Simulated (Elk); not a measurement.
# ZrOs: the cost of one run

Computed with Elk 11.2.3 (patched build) (DFT LDA, all-electron APW+lo and all-electron LAPW, scalar-relativistic unless said, unless a step's input says otherwise).

## Step 1: The structure to begin with

Symmetry: Pm-3m, No. 221, cubic system. The conventional cell has a = 3.263 Å, b = 3.263 Å, c = 3.263 Å, α = 90.00°, β = 90.00°, γ = 90.00°. Zr (site symmetry m-3m) is surrounded by 8 Os at 2.83 Å. Os (site symmetry m-3m) is surrounded by 8 Zr at 2.83 Å.

Coordinates:

```cif
data_structure
_symmetry_space_group_name_H-M 'Pm-3m'
_symmetry_Int_Tables_number 221
_cell_length_a 3.2630
_cell_length_b 3.2630
_cell_length_c 3.2630
_cell_angle_alpha 90.000
_cell_angle_beta 90.000
_cell_angle_gamma 90.000
_cell_volume 34.74
loop_
_atom_site_label
_atom_site_type_symbol
_atom_site_symmetry_multiplicity
_atom_site_Wyckoff_symbol
_atom_site_fract_x
_atom_site_fract_y
_atom_site_fract_z
_atom_site_occupancy
Zr1 Zr 1 b 0.50000 0.50000 0.50000 1
Os1 Os 1 a 0.00000 0.00000 0.00000 1
```

Cartesian axes are those of the input's lattice vectors. The structure goes back to a database entry.

## Step 2: Reference run, ground state, Elk

Input file elk.in:

```
tasks
  0

xctype
  3

rgkmax
  7.5

gmaxvr
  14.0

lmaxapw
  9

lmaxo
  7

lmaxi
  2

nrmtscf
  1.5

lradstp
  4

nempty
  5

epspot
  1e-06

epsengy
  0.0001

maxscl
  150

swidth
  0.001

sppath
  './'

avec
  6.16617634465 0.00000000000 0.00000000000
  0.00000000000 6.16617634465 0.00000000000
  0.00000000000 0.00000000000 6.16617634465

atoms
  2
  'Zr.in'
  1
  0.500000000000 0.500000000000 0.500000000000   0.000 0.000 0.000
  'Os.in'
  1
  0.000000000000 0.000000000000 0.000000000000   0.000 0.000 0.000

ngridk
  8 8 8
```

The species files are Elk's own, with muffin-tin radii of Zr 2.37, Os 2.55 bohr.

Launch:

```bash
$ OMP_NUM_THREADS=1 elk
```

**Question.** How long does this run take on 1 thread of Arm Neoverse V2, shared host, and how much memory does it need?

About 13 s, with a peak of 0.06 GiB.
